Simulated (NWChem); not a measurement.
# What each level costs for cyclopentadiene (C$_{5}$H$_{6}$)

```
C
H 1 1.1074
H 1 1.1074 2 105.55
C 1 1.5048 2 112.02 3 -122.16
C 4 1.3529 1 109.05 2 -120.80
H 4 1.0910 5 126.77 1 180.00
H 5 1.0919 4 126.18 6 0.00
C 5 1.4700 7 124.58 4 180.00
C 8 1.3529 5 109.25 7 180.00
H 9 1.0910 8 126.77 5 180.00
H 8 1.0919 9 126.18 10 0.00
```
Charge 0, spin multiplicity 1.

The numbers come from NWChem runs, not from measurements. The geometry was optimised at B3LYP/def2-SVP, a minimum by its harmonic frequencies. It is one conformer; others weren't searched.

Basis set: cc-pVDZ (100 functions). Each entry is one whole single-point run; the coupled-cluster runs use the TCE module, and the SCF and DFT modules converge to different thresholds.

The correlated methods keep 5 core orbitals frozen. B3LYP has NWChem's definition, with VWN1-RPA local correlation.

Problem. Roughly how much processor time does each of these take, relative to RHF: MP2, RI-MP2, B2PLYP, PBE, B3LYP, BP86, CR-CCSD(T)?

Solution. BP86 about the same, within a factor of 3; B3LYP about the same, within a factor of 3; PBE about the same, within a factor of 3; RI-MP2 about the same, within a factor of 3; MP2 about the same, within a factor of 3; B2PLYP about 3; CR-CCSD(T) about 50 (rough ratios from shared machines).
